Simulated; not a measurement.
Ba2Tl5V3O12: the effect of functional

Ba2Tl5V3O12:

```
Ba V Tl O
1.0
    10.97457    0.00000    0.00000
     0.00000   10.97457    0.00000
     0.00000    0.00000    6.60400
Ba V Tl O
2 3 5 12
Cartesian
  0.0000 5.4873 0.0000
  5.4873 0.0000 0.0000
  5.4873 5.4873 0.0000
  5.4873 0.0000 3.3020
  0.0000 5.4873 3.3020
  5.4873 5.4873 3.3020
  7.8205 3.1541 2.6567
  3.1541 7.8205 2.6567
  7.8205 7.8205 3.9473
  3.1541 3.1541 3.9473
  4.5066 6.4680 1.0415
  6.4680 4.5066 1.0415
  6.4680 6.4680 5.5625
  4.5066 4.5066 5.5625
  6.4378 0.9405 2.2043
  4.5368 0.9405 4.3997
  6.4378 10.0340 4.3997
  4.5368 10.0340 2.2043
  0.9405 6.4378 2.2043
  0.9405 4.5368 4.3997
  10.0340 6.4378 4.3997
  10.0340 4.5368 2.2043
```

The cell was built by a generator and needn't be a form met in nature.

Alike in all runs:

* Program: an electronic-structure code
* Task: band structure
* Potentials or basis: built-in PAW
* Cutoff: 420 eV (not typed: the program's choice for these potentials)
* k mesh: 3 × 3 × 4
* Occupations: fermi-dirac, width 0.05 eV
* Spin: collinear spin, ferromagnetic start
* Starting moments: [0.0, 0.0, 2.0, 2.0, 2.0, 0.0, 0.0, 0.0, 0.0, 0.0, 0.0, 0.0, 0.0, 0.0, 0.0, 0.0, 0.0, 0.0, 0.0, 0.0, 0.0, 0.0] μB

```tsv
functional	gap on the mesh (eV)	pressure (GPa)
RPBE	2.57	1.2
PBE	?	?
LDA	2.56	-2.8
```

What does the run with functional PBE give?

gap on the mesh 2.57 eV; pressure 0.0 GPa.

Caveats: the k mesh misses the band edges, so the gap on the mesh is wider than the one along the path; spin-orbit coupling is left out, which as a rule narrows the gap of such compounds by several tenths of an eV; the starting moments weren't kept; the PAW data sets come from PBE, with cores solved anew for the run's functional, which leaves a small shift of forces and pressure (some runs).

Wall time of the runs with 22 atoms in the input: LDA band structure, 4.8 min on 8 threads of Arm Neoverse V2; PBE band structure, 6.7 min on 8 threads of Arm Neoverse V1; RPBE band structure, 6.7 min on 8 threads of Arm Neoverse V1. Launch command: `dft run input.yaml --threads 8 --pin off --max-ram 20480MiB --backend cpu --events-out ev --progress --plain --runs-dir out`. This isn't a like-for-like benchmark. The hosts were shared with other jobs. The program was a development build.
